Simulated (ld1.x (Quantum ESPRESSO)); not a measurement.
# Cu: generating and testing a PAW potential

Aim: build the potential from the settings below, then test how well it stands in for the atom: other configurations, scattering, ghost states and the plane-wave cutoff that it needs.

Program: ld1.x (Quantum ESPRESSO) 7.5. Reference atom: LDA (PW92), scalar-relativistic, spherical and spin-unpolarised. All values are calculated.

## 1. The design

Typed settings, in words:

```json
{
 "element": "copper (Cu, Z = 29)",
 "type": "PAW",
 "frozen core": "[Ne]",
 "valence charge": "19",
 "reference configuration": "3s2 3p6 3d10 4s1 4p0",
 "partial waves": "3s (bound): rcut 1.15, rcutus 1.45 bohr; 4s (bound): rcut 1.15, rcutus 1.45 bohr; 3p (bound): rcut 1.05, rcutus 1.15 bohr; 4p (bound, empty): rcut 1.05, rcutus 1.15 bohr; 3d (bound): rcut 0.80, rcutus 1.00 bohr; 3d channel at 0.05 Ry: rcut 0.80, rcutus 1.00 bohr; 4f channel at 0.05 Ry: rcut 1.10, rcutus 1.35 bohr; 4f channel at 1.65 Ry: rcut 1.10, rcutus 1.35 bohr",
 "local potential": "all-electron potential smoothed inside 1.20 bohr (lloc = -1)",
 "core correction": "Bessel-smoothed model core, default radius (core density twice the valence density)",
 "augmentation charge": "BESSEL, radius 0.75 bohr"
}
```

The nodes and maxima of the atom's own shells, from an earlier all-electron run, set the scale for the radii.

All-electron outer shells of the reference configuration (LDA (PW92), scalar-relativistic, ld1.x):

| shell | level (eV) | outermost node (bohr) | outermost maximum (bohr) |
| --- | --- | --- | --- |
| 2s | -1060.39 | 0.07 | 0.20 |
| 2p | -916.43 | – | 0.16 |
| 3s | -114.15 | 0.29 | 0.61 |
| 3p | -72.03 | 0.26 | 0.62 |
| 3d | -5.32 | – | 0.60 |
| 4s | -4.86 | 0.89 | 2.24 |
| 4p | -0.78 | 0.98 | 3.52 |

## 2. The generation run

The input, Cu.in:

```
 &input
   title='Cu', zed=29., rel=1, dft='PW', iswitch=3,
   config='[Ar] 3d10 4s1 4p0 4f-2',
   nld=4, rlderiv=1.60, eminld=-10.0, emaxld=5.0, deld=0.04
 /
 &inputp
   pseudotype=3, lpaw=.true., tm=.true., lloc=-1, rcloc=1.20,
   nlcc=.true., new_core_ps=.true.,
   which_augfun='BESSEL', rmatch_augfun=0.75,
   file_pseudopw='Cu.UPF', file_wfcaegen='ae.wfc', file_wfcncgen='nc.wfc', file_beta='beta', file_chi='chi', file_wfcusgen='us.wfc'
 /
8
3S  1  0   2.00   0.00  1.15  1.45  0.0
4S  2  0   1.00   0.00  1.15  1.45  0.0
3P  2  1   6.00   0.00  1.05  1.15  0.0
4P  3  1   0.00   0.00  1.05  1.15  0.0
3D  3  2  10.00   0.00  0.80  1.00  0.0
3D  3  2   0.00   0.05  0.80  1.00  0.0
4F  4  3  -2.00   0.05  1.10  1.35  0.0
4F  4  3  -2.00   1.65  1.10  1.35  0.0
 &test
   configts(1)='3s2 3p6 3d10 4s1 4p0'
 /
```

Run with:

```
$ ld1.x < Cu.in > Cu.out
```

What the program wrote to Cu.out (without the banner and most projector matrices):

```text
     Program LD1 v.7.5
     --------------------------- All-electron run ----------------------------

     Cu
     scalar relativistic calculation

     atomic number is 29.00
     dft =PW   lsd =0 sic =0 latt =0  beta=0.20 tr2=1.0E-14
     Exchange-correlation= PW
                           (   1   4   0   0   0   0   0)
     mesh =1199 r(mesh) = 100.25372 a.u. xmin = -7.00 dx = 0.01250
     1 Ry =  13.60569312 eV, c = 137.03599908

     n l     nl                  e(Ry)          e(Ha)          e(eV)
     1 0     1S 1( 2.00)      -649.2397      -324.6199     -8833.3565
     2 0     2S 1( 2.00)       -77.9374       -38.9687     -1060.3921
     2 1     2P 1( 6.00)       -67.3560       -33.6780      -916.4252
     3 0     3S 1( 2.00)        -8.3899        -4.1949      -114.1499
     3 1     3P 1( 6.00)        -5.2942        -2.6471       -72.0317
     3 2     3D 1(10.00)        -0.3913        -0.1957        -5.3240
     4 0     4S 1( 1.00)        -0.3571        -0.1785        -4.8581
     4 1     4P 1( 0.00)        -0.0574        -0.0287        -0.7816

     final scf error:  2.2E-16 reached in  23 iterations

     Etot =   -3304.526658 Ry,   -1652.263329 Ha,  -44960.375630 eV

     Ekin =    3352.277485 Ry,    1676.138742 Ha,   45610.058723 eV
     Encl =   -7962.292048 Ry,   -3981.146024 Ha, -108332.502157 eV
     Eh   =    1435.291357 Ry,     717.645679 Ha,   19528.133752 eV
     Exc  =    -129.803453 Ry,     -64.901727 Ha,   -1766.065949 eV

     normalization and overlap integrals

     s(1S/1S) =  1.000000  <r> =   0.0522  <r2> =    0.0037  r(max) =   0.0341
     s(2S/2S) =  1.000000  <r> =   0.2357  <r2> =    0.0655  r(max) =   0.1960
     s(2P/2P) =  1.000000  <r> =   0.2066  <r2> =    0.0524  r(max) =   0.1585
     s(3S/3S) =  1.000000  <r> =   0.7133  <r2> =    0.5890  r(max) =   0.6112
     s(3P/3P) =  1.000000  <r> =   0.7502  <r2> =    0.6671  r(max) =   0.6189
     s(3D/3D) =  1.000000  <r> =   1.0469  <r2> =    1.5705  r(max) =   0.5961
     s(4S/4S) =  1.000000  <r> =   2.8944  <r2> =    9.8876  r(max) =   2.2428
     s(4P/4P) =  1.000000  <r> =   4.8673  <r2> =   29.4081  r(max) =   3.5173

     ------------------------ End of All-electron run ------------------------

     --------------------- Generating PAW atomic setup --------------------

      Generating local potential from pseudized AE potential:
      Matching radius rcloc =   1.2000

      Local pseudo, rcloc= 1.200 Estimated cut-off energy=    17.33 Ry

      Computing core charge for nlcc:

       r > 0.33 : true rho core
      Core charge pseudized with two Bessel functions
      Integrated core pseudo-charge :   7.53
      Wfc-us  3S rcutus= 1.466  Estimated cut-off energy=    26.36 Ry
      Wfc-us  4S rcutus= 1.466  Estimated cut-off energy=    54.37 Ry
      Wfc-us  3P rcutus= 1.142  Estimated cut-off energy=    63.70 Ry
      Wfc-us  4P rcutus= 1.142  Estimated cut-off energy=   114.70 Ry
      Wfc-us  3D rcutus= 1.008  Estimated cut-off energy=   112.38 Ry
      Wfc-us  3D rcutus= 1.008  Estimated cut-off energy=   114.36 Ry
      Wfc-us  4F rcutus= 1.360  Estimated cut-off energy=    74.71 Ry
      Wfc-us  4F rcutus= 1.360  Estimated cut-off energy=    75.82 Ry

     Required augmentation: BESSEL   radius:    0.750000
     Suggested rho cutoff for augmentation: 270.54 Ry

     Estimated PAW energy = -481.384459 Ryd

     The PAW screened D coefficients
    -1.68636     3.15718     0.00000     0.00000     0.00000     0.00000
     0.00000     0.00000
     3.15718     1.79178     0.00000     0.00000     0.00000     0.00000
     0.00000     0.00000
     0.00000     0.00000    -3.66451    -0.33784     0.00000     0.00000
     0.00000     0.00000
     0.00000     0.00000    -0.33784    -0.09846     0.00000     0.00000
     0.00000     0.00000
     0.00000     0.00000     0.00000     0.00000    -3.31365    -2.14037
     0.00000     0.00000
     0.00000     0.00000     0.00000     0.00000    -2.14037    -1.38135
     0.00000     0.00000
     0.00000     0.00000     0.00000     0.00000     0.00000     0.00000
    -0.04188    -0.04813
     0.00000     0.00000     0.00000     0.00000     0.00000     0.00000
    -0.04813    -0.05352

     The PAW descreened D coefficients (US)
     5.08835    -2.46741     0.00000     0.00000     0.00000     0.00000
     0.00000     0.00000
    -2.46741    -3.27924     0.00000     0.00000     0.00000     0.00000
     0.00000     0.00000
     0.00000     0.00000     0.44799    -0.55319     0.00000     0.00000
     0.00000     0.00000
     0.00000     0.00000    -0.55319    -0.24132     0.00000     0.00000
     0.00000     0.00000
     0.00000     0.00000     0.00000     0.00000     0.98021     0.72020
     0.00000     0.00000
     0.00000     0.00000     0.00000     0.00000     0.72020     0.52398
     0.00000     0.00000
     0.00000     0.00000     0.00000     0.00000     0.00000     0.00000
    -0.12610    -0.12030
     0.00000     0.00000     0.00000     0.00000     0.00000     0.00000
    -0.12030    -0.11133

     ------------------- End of pseudopotential generation -------------------

     [... the all-electron block is printed once more ...]


     Computing logarithmic derivative in   1.59038
     Computing logarithmic derivative in   1.59038
     Computing the partial wave expansion
     R is outside the sphere for l=    0 j= 0.00
     R is outside the sphere for l=    0 j= 0.00
     R is outside the sphere for l=    1 j= 0.00
     R is outside the sphere for l=    1 j= 0.00
     R is outside the sphere for l=    2 j= 0.00
     R is outside the sphere for l=    2 j= 0.00
     R is outside the sphere for l=    3 j= 0.00
     R is outside the sphere for l=    3 j= 0.00

     ---------------------- Testing the pseudopotential ----------------------

     Cu
     scalar relativistic calculation

     atomic number is 29.00   valence charge is 19.00
     dft = SLA  PW   NOGX NOGC   lsd =0 sic =0 latt =0  beta=0.20 tr2=1.0E-14
     mesh =1199 r(mesh) = 100.25372 xmin = -7.00 dx = 0.01250

     n l     nl             e AE (Ry)        e PS (Ry)    De AE-PS (Ry)
     1 0     3S   1( 2.00)       -8.38986       -8.38990        0.00004
     2 1     3P   1( 6.00)       -5.29423       -5.29427        0.00004
     3 2     3D   1(10.00)       -0.39130       -0.39134        0.00004
     2 0     4S   1( 1.00)       -0.35707       -0.35709        0.00002
     3 1     4P   1( 0.00)       -0.05745       -0.05747        0.00003

     eps = 8.5E-15  iter =  9

     Etot =   -3304.526658 Ry,   -1652.263329 Ha,  -44960.375630 eV
     Etotps =  -481.384511 Ry,    -240.692256 Ha,   -6549.569935 eV

     Ekin =     439.482245 Ry,     219.741123 Ha,    5979.460562 eV
     Encl =   -1144.301207 Ry,    -572.150603 Ha,  -15569.011058 eV
     Ehrt =     353.237892 Ry,     176.618946 Ha,    4806.046358 eV
     Ecxc =    -129.803442 Ry,     -64.901721 Ha,   -1766.065797 eV
     (Ecc =     -43.075660 Ry,     -21.537830 Ha,    -586.074207 eV)

     ---------------------- End of pseudopotential test ----------------------
```

Wall time 2.4 s (1 thread, shared host). This counts the later configuration tests of the new file too.

Partial waves on a coarse radial grid (AE all-electron, PS pseudo):

| r (bohr) | 4p AE | 4p PS | 3d AE | 3d PS |
| --- | --- | --- | --- | --- |
| 0.072 | 0.0625 | -0.0098 | 0.0488 | 0.0039 |
| 0.145 | 0.0782 | -0.0375 | 0.2209 | 0.0303 |
| 0.217 | 0.0329 | -0.0766 | 0.4374 | 0.0943 |
| 0.290 | -0.0311 | -0.1199 | 0.6385 | 0.2025 |
| 0.362 | -0.0856 | -0.1575 | 0.7905 | 0.3440 |
| 0.435 | -0.1218 | -0.1834 | 0.8927 | 0.5048 |
| 0.507 | -0.1380 | -0.1927 | 0.9485 | 0.6573 |
| 0.580 | -0.1377 | -0.1848 | 0.9695 | 0.7840 |
| 0.652 | -0.1250 | -0.1625 | 0.9649 | 0.8670 |
| 0.725 | -0.1035 | -0.1296 | 0.9432 | 0.9043 |
| 0.798 | -0.0763 | -0.0917 | 0.9106 | 0.9013 |
| 0.870 | -0.0463 | -0.0535 | 0.8722 | 0.8720 |
| 0.942 | -0.0147 | -0.0171 | 0.8309 | 0.8311 |
| 1.015 | 0.0177 | 0.0173 | 0.7878 | 0.7878 |
| 1.088 | 0.0497 | 0.0497 | 0.7450 | 0.7450 |
| 1.160 | 0.0804 | 0.0804 | 0.7039 | 0.7039 |
| 1.232 | 0.1100 | 0.1100 | 0.6644 | 0.6644 |
| 1.305 | 0.1385 | 0.1385 | 0.6262 | 0.6262 |
| 1.378 | 0.1656 | 0.1656 | 0.5900 | 0.5900 |
| 1.450 | 0.1907 | 0.1907 | 0.5563 | 0.5563 |
| 1.522 | 0.2143 | 0.2143 | 0.5247 | 0.5247 |
| 1.595 | 0.2366 | 0.2366 | 0.4945 | 0.4945 |
| 1.668 | 0.2575 | 0.2575 | 0.4663 | 0.4663 |
| 1.740 | 0.2767 | 0.2767 | 0.4402 | 0.4402 |
| 1.812 | 0.2946 | 0.2946 | 0.4157 | 0.4157 |
| 1.885 | 0.3113 | 0.3113 | 0.3924 | 0.3924 |

[end of part 1 of 2]
